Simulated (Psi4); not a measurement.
**InNH2Cl (SMILES [NH2][In][Cl]): a chain of runs**

Wanted: a geometry optimisation (doublet InNH2Cl, UPBE0/def2-SVPD), then a single-point energy (singlet InNH2Cl+, PBE0/def2-SVPD), then a structure relaxation (singlet InNH2Cl+, PBE0/def2-SVPD), then a single-point energy (singlet InNH2Cl−, PBE0/def2-SVPD), then a geometry optimisation (singlet InNH2Cl−, PBE0/def2-SVPD) of ClH2InN. 

The calculation is run with Psi4 1.11.

### 1 The molecule

InNH2Cl: 5 atoms, total charge 0, spin state doublet. As SMILES, `[NH2][In][Cl]`. The coordinates come from a PBE0-D4/def2-TZVP relaxation. This is one conformer, not always the lowest. The run starts from this shape.

Bond lengths: N1–In2 2.072 Å, In2–Cl3 2.369 Å, N1–H4 1.015 Å, N1–H5 1.017 Å. Angles: N1–In2–Cl3 113.1°, In2–N1–H4 113.0°, In2–N1–H5 110.3°, H4–N1–H5 107.4°.

### 2 A geometry optimisation at UPBE0/def2-SVPD (density fitting, core potential) (run 1)

Input file clh2inn.xyz:

```xyz
5
ClH2InN
N     -0.142600     0.808600    -0.493900
In    -0.411600    -1.217800    -0.153300
Cl     1.391500    -2.211500     1.018700
H     -0.999700     1.283800    -0.756700
H      0.212300     1.263200     0.343800
```

Input file clh2inn.py:

```python
import psi4

psi4.set_memory(1600000000)
psi4.set_num_threads(1)
psi4.core.set_output_file('run.log', False)

with open('clh2inn.xyz') as f:
    atoms = ''.join(f.readlines()[2:])
molecule = psi4.geometry('0 2\n' + atoms + 'symmetry c1')

options = {'basis': 'def2-SVPD', 'reference': 'uks'}
psi4.set_options(options)

result = psi4.optimize("pbe0")
print('E =', round(result, 9))
print(molecule.to_string(dtype='xyz', units='Angstrom'))
```

Started as:

```bash
$ python clh2inn.py
```

run.log:

```text
[...]
    !!!  WARNING: ECP capability is in beta. Please check occupations closely.  !!!
[...]
  Running in c1 symmetry.
[...]
  Nuclear repulsion =  154.716518533842446
[...]
  Multiplicity = 2
[...]
  Nalpha       = 24
  Nbeta        = 23
[...]
    Number of basis functions: 95
[...]
   @DF-UKS iter   1:  -705.54162783217055   -7.25890e-01   9.35931e-03 DIIS/ADIIS
[...]
    !!!  WARNING: ECP capability is in beta. Please check occupations closely.  !!!
[...]
   @DF-UKS iter   9:  -705.93423072041207   -8.18545e-12   5.89515e-09 DIIS
[...]
   @S^2 Observed:                7.574367104E-01
[...]
    Orbital Energies [Eh]
    ---------------------
    Alpha Occupied:
       1A   -101.657182     2A    -14.403423     3A     -9.504974
       4A     -7.244317     5A     -7.238358     6A     -7.238119
       7A     -4.739920     8A     -3.138090     9A     -3.133801
      10A     -3.130175    11A     -0.873489    12A     -0.830268
      13A     -0.806620    14A     -0.804595    15A     -0.804043
      16A     -0.792986    17A     -0.774253    18A     -0.496499
      19A     -0.446994    20A     -0.367298    21A     -0.319820
      22A     -0.316477    23A     -0.303187    24A     -0.243519
    Alpha Virtual:
      25A     -0.062545    26A     -0.006383    27A     -0.005438
[...]
  @DF-UKS Final Energy:  -705.93423072041207
   => Energetics <=
    Nuclear Repulsion Energy =            152.2641124568793316
    One-Electron Energy =               -1349.5402908634382584
    Two-Electron Energy =                 531.0826564363700300
    DFT Exchange-Correlation Energy =     -39.7407087502231704
    Empirical Dispersion Energy =           0.0000000000000000
    VV10 Nonlocal Energy =                  0.0000000000000000
    Total Energy =                       -705.9342307204120743
[...]
 Multipole Moments:
 ------------------------------------------------------------------------------------
     Multipole            Electronic (a.u.)      Nuclear  (a.u.)        Total (a.u.)
 ------------------------------------------------------------------------------------
 L = 1.  Multiply by 2.5417464519 to convert [e a0] to [Debye]
 Dipole X            :        -27.4660094           26.1952744           -1.2707350
 Dipole Y            :         -4.1780644            4.8015171            0.6234527
 Dipole Z            :        -14.0542796           13.6707726           -0.3835070
 Magnitude           :                                                    1.4664713
[...]
  -Total Gradient:
     Atom            X                  Y                   Z
    ------   -----------------  -----------------  -----------------
       1       -0.000015738155     0.000004630686    -0.000016572682
       2       -0.000050791811     0.000064162193    -0.000028923986
       3        0.000182331746     0.000101374747     0.000084616287
       4        0.000005841547     0.000001195461     0.000026562271
       5       -0.000011188407    -0.000033821885     0.000011868650
[...]
    Final optimized geometry and variables:
    Molecular point group: c1
    Full point group: C1
    Geometry (in Angstrom), charge = 0, multiplicity = 2:
    N           -0.144466428955     2.064449272997    -0.561004028866
    IN          -0.409900310187     0.012891103723    -0.219028426996
    CL           1.427310054850    -1.015571198917     0.960918756406
    H           -0.994877795050     2.547576952059    -0.846154907741
    H            0.211720633339     2.536128762248     0.271422532034
[...]
```

The script printed:

```text
Some dependencies such as QCElemental have not yet finished migration to pydantic v2. If issues are encountered please downgrade pydantic or upgrade QCElemental as appropriate
Optimizer: Optimization complete!
E = -705.93423072
5
0 2 ClH2InN
N                    -0.144466428955     2.064449272997    -0.561004028866
In                   -0.409900310187     0.012891103723    -0.219028426996
Cl                    1.427310054850    -1.015571198917     0.960918756406
H                    -0.994877795050     2.547576952059    -0.846154907741
H                     0.211720633339     2.536128762248     0.271422532034
```

It took 26 s on 1 thread of Intel Xeon 6975P-C (Granite Rapids), shared host; peak memory 0.55 GiB.

Steps, from the record of the run:

```csv
step,energy from the first frame kept (eV),largest force (eV/Å)
0,0.0000,0.4949
1,-0.0165,0.0794
2,-0.0168,0.0116
3,-0.0168,0.0116
```

After the run. Bond lengths: N1–In2 2.097 Å, In2–Cl3 2.414 Å, N1–H4 1.019 Å, N1–H5 1.021 Å. Angles: N1–In2–Cl3 113.6°, In2–N1–H4 113.8°, In2–N1–H5 111.3°, H4–N1–H5 107.5°.

### 3 The singlet cation: the energy at PBE0/def2-SVPD (density fitting, core potential) (run 2)

Input file clh2inn.py:

```python
import psi4

psi4.set_memory(1600000000)
psi4.set_num_threads(1)
psi4.set_output_file('run.log', False)

m = psi4.geometry("""
1 1
N     -0.153060     0.838505    -0.496650
In    -0.418494    -1.213054    -0.154675
Cl     1.418716    -2.241516     1.025273
H     -1.003472     1.321632    -0.781801
H      0.203127     1.310184     0.335776
symmetry c1
""")

psi4.set_options({
    'basis': 'def2-SVPD',
    'reference': 'rks',
})

e = psi4.energy('pbe0')
print(f'pbe0 energy: {e:.10f} Eh')
```

Started as:

```bash
$ python clh2inn.py
```

run.log:

```text
[...]
    !!!  WARNING: ECP capability is in beta. Please check occupations closely.  !!!
[...]
  Running in c1 symmetry.
[...]
  Nuclear repulsion =  152.264099183725676
[...]
  Multiplicity = 1
[...]
  Nalpha       = 23
  Nbeta        = 23
[...]
    Number of basis functions: 95
[...]
   @DF-RKS iter   1:  -705.30692831212593   -5.18839e-01   8.28909e-03 DIIS/ADIIS
[...]
   @DF-RKS iter  10:  -705.61534272355004   -3.91939e-08   4.79252e-07 DIIS
[...]
    Orbital Energies [Eh]
    ---------------------
    Doubly Occupied:
       1A   -101.884500     2A    -14.639663     3A     -9.730248
       4A     -7.471169     5A     -7.462482     6A     -7.462242
       7A     -5.002579     8A     -3.400139     9A     -3.398241
      10A     -3.392091    11A     -1.102393    12A     -1.076260
      13A     -1.067901    14A     -1.066281    15A     -1.062605
      16A     -1.038724    17A     -0.998156    18A     -0.710991
      19A     -0.662309    20A     -0.575933    21A     -0.523885
      22A     -0.520779    23A     -0.508683
[...]
  @DF-RKS Final Energy:  -705.61534272355004
   => Energetics <=
    Nuclear Repulsion Energy =            152.2640991837256763
    One-Electron Energy =               -1338.3820117297991601
    Two-Electron Energy =                 520.0140655056853802
    DFT Exchange-Correlation Energy =     -39.5114956831619608
    Empirical Dispersion Energy =           0.0000000000000000
    VV10 Nonlocal Energy =                  0.0000000000000000
    Total Energy =                       -705.6153427235500430
[...]
 Multipole Moments:
 ------------------------------------------------------------------------------------
     Multipole            Electronic (a.u.)      Nuclear  (a.u.)        Total (a.u.)
 ------------------------------------------------------------------------------------
 L = 1.  Multiply by 2.5417464519 to convert [e a0] to [Debye]
 Dipole X            :        -27.7334631           26.1952696           -1.5381935
 Dipole Y            :         -4.0031550            4.8015266            0.7983716
 Dipole Z            :        -14.2666134           13.6707877           -0.5958257
 Magnitude           :                                                    1.8326060
[...]
```

The script printed:

```text
pbe0 energy: -705.6153427236 Eh
```

Run time: 5.4 s. Hardware: 1 thread of Intel Xeon 6975P-C (Granite Rapids), shared host; peak memory 0.49 GiB.

### 4 The singlet cation: a structure relaxation at PBE0/def2-SVPD (density fitting, core potential) (run 3)

Input file calc.in:

```
memory 1.6 GB

molecule geom {
  1 1
  N     -0.153060     0.838505    -0.496650
  In    -0.418494    -1.213054    -0.154675
  Cl     1.418716    -2.241516     1.025273
  H     -1.003472     1.321632    -0.781801
  H      0.203127     1.310184     0.335776
  symmetry c1
}

set globals {
  basis def2-SVPD
  reference rks
  geom_maxiter 50
}

result, w = optimize('pbe0', return_wfn=True)
```

Started as:

```bash
$ psi4 calc.in calc.out -n 1
```

calc.out:

```text
[...]
    !!!  WARNING: ECP capability is in beta. Please check occupations closely.  !!!
[...]
  Running in c1 symmetry.
[...]
  Nuclear repulsion =  152.264099183725676
[...]
  Multiplicity = 1
[...]
  Nalpha       = 23
  Nbeta        = 23
[...]
    Number of basis functions: 95
[...]
   @DF-RKS iter   1:  -705.30692831212593   -5.18839e-01   8.28909e-03 ADIIS/DIIS
[...]
    !!!  WARNING: ECP capability is in beta. Please check occupations closely.  !!!
[...]
   @DF-RKS iter   7:  -705.65271455052175   -2.38742e-12   1.70976e-09 DIIS
[...]
    Orbital Energies [Eh]
    ---------------------
    Doubly Occupied:
       1A   -101.906647     2A    -14.629561     3A     -9.753887
       4A     -7.494449     5A     -7.486047     6A     -7.485845
       7A     -5.005056     8A     -3.403048     9A     -3.400587
      10A     -3.394790    11A     -1.128267    12A     -1.069892
      13A     -1.069825    14A     -1.068275    15A     -1.067988
      16A     -1.055550    17A     -1.006296    18A     -0.714049
      19A     -0.672499    20A     -0.611463    21A     -0.549833
      22A     -0.548784    23A     -0.510166
[...]
  @DF-RKS Final Energy:  -705.65271455052175
   => Energetics <=
    Nuclear Repulsion Energy =            158.2056232389788306
    One-Electron Energy =               -1349.7622895136585157
    Two-Electron Energy =                 525.4597662743536830
    DFT Exchange-Correlation Energy =     -39.5558145501958478
    Empirical Dispersion Energy =           0.0000000000000000
    VV10 Nonlocal Energy =                  0.0000000000000000
    Total Energy =                       -705.6527145505217504
[...]
 Multipole Moments:
 ------------------------------------------------------------------------------------
     Multipole            Electronic (a.u.)      Nuclear  (a.u.)        Total (a.u.)
 ------------------------------------------------------------------------------------
 L = 1.  Multiply by 2.5417464519 to convert [e a0] to [Debye]
 Dipole X            :         -6.2576219            5.5271620           -0.7304599
 Dipole Y            :         12.2337587          -11.0781894            1.1555693
 Dipole Z            :         -2.1197380            2.0519271           -0.0678109
 Magnitude           :                                                    1.3687623
[...]
  -Total Gradient:
     Atom            X                  Y                   Z
    ------   -----------------  -----------------  -----------------
       1       -0.000019587949     0.000022464895    -0.000009893443
       2       -0.000003419617     0.000002026033     0.000019011763
       3       -0.000027490955    -0.000004432834     0.000023689976
       4        0.000015551567    -0.000005597718    -0.000014102880
       5        0.000018899841    -0.000008809378    -0.000006369130
[...]
    Final optimized geometry and variables:
    Molecular point group: c1
    Full point group: C1
    Geometry (in Angstrom), charge = 1, multiplicity = 1:
    N           -0.604773921879     2.026866440941    -0.764983966634
    IN          -0.116977870236     0.250442625291    -0.054068770587
    CL           0.685130432773    -1.774599792643     0.520827530224
    H           -1.535551704689     2.068781543233    -1.183452441350
    H           -0.496864737629     2.789729344605    -0.094450545708
    Psi4 run time: 0:00:57.81
[...]
```

On the terminal:

```text
Optimizer: Optimization complete!
```

Run time: 59 s. Hardware: 1 thread of Intel Xeon 6975P-C (Granite Rapids), shared host; peak memory 0.55 GiB.

Step by step:

```csv
step,energy from the first frame kept (eV),largest force (eV/Å)
0,0.0000,2.3545
1,-0.3899,1.2366
2,-0.7581,1.1232
3,-0.9490,0.7078
4,-0.9978,0.5546
5,-1.0082,0.2092
6,-1.0098,0.1507
7,-1.0121,0.1508
8,-1.0149,0.0987
9,-1.0161,0.0505
10,-1.0166,0.0432
11,-1.0168,0.0229
12,-1.0169,0.0045
13,-1.0169,0.0019
```

After the run. Bond lengths: N1–In2 1.975 Å, In2–Cl3 2.253 Å, N1–H4 1.021 Å, N1–H5 1.021 Å. Angles: N1–In2–Cl3 171.3°, In2–N1–H4 114.2°, In2–N1–H5 114.2°, H4–N1–H5 109.5°.

(Part 1 of 2 ends here.)
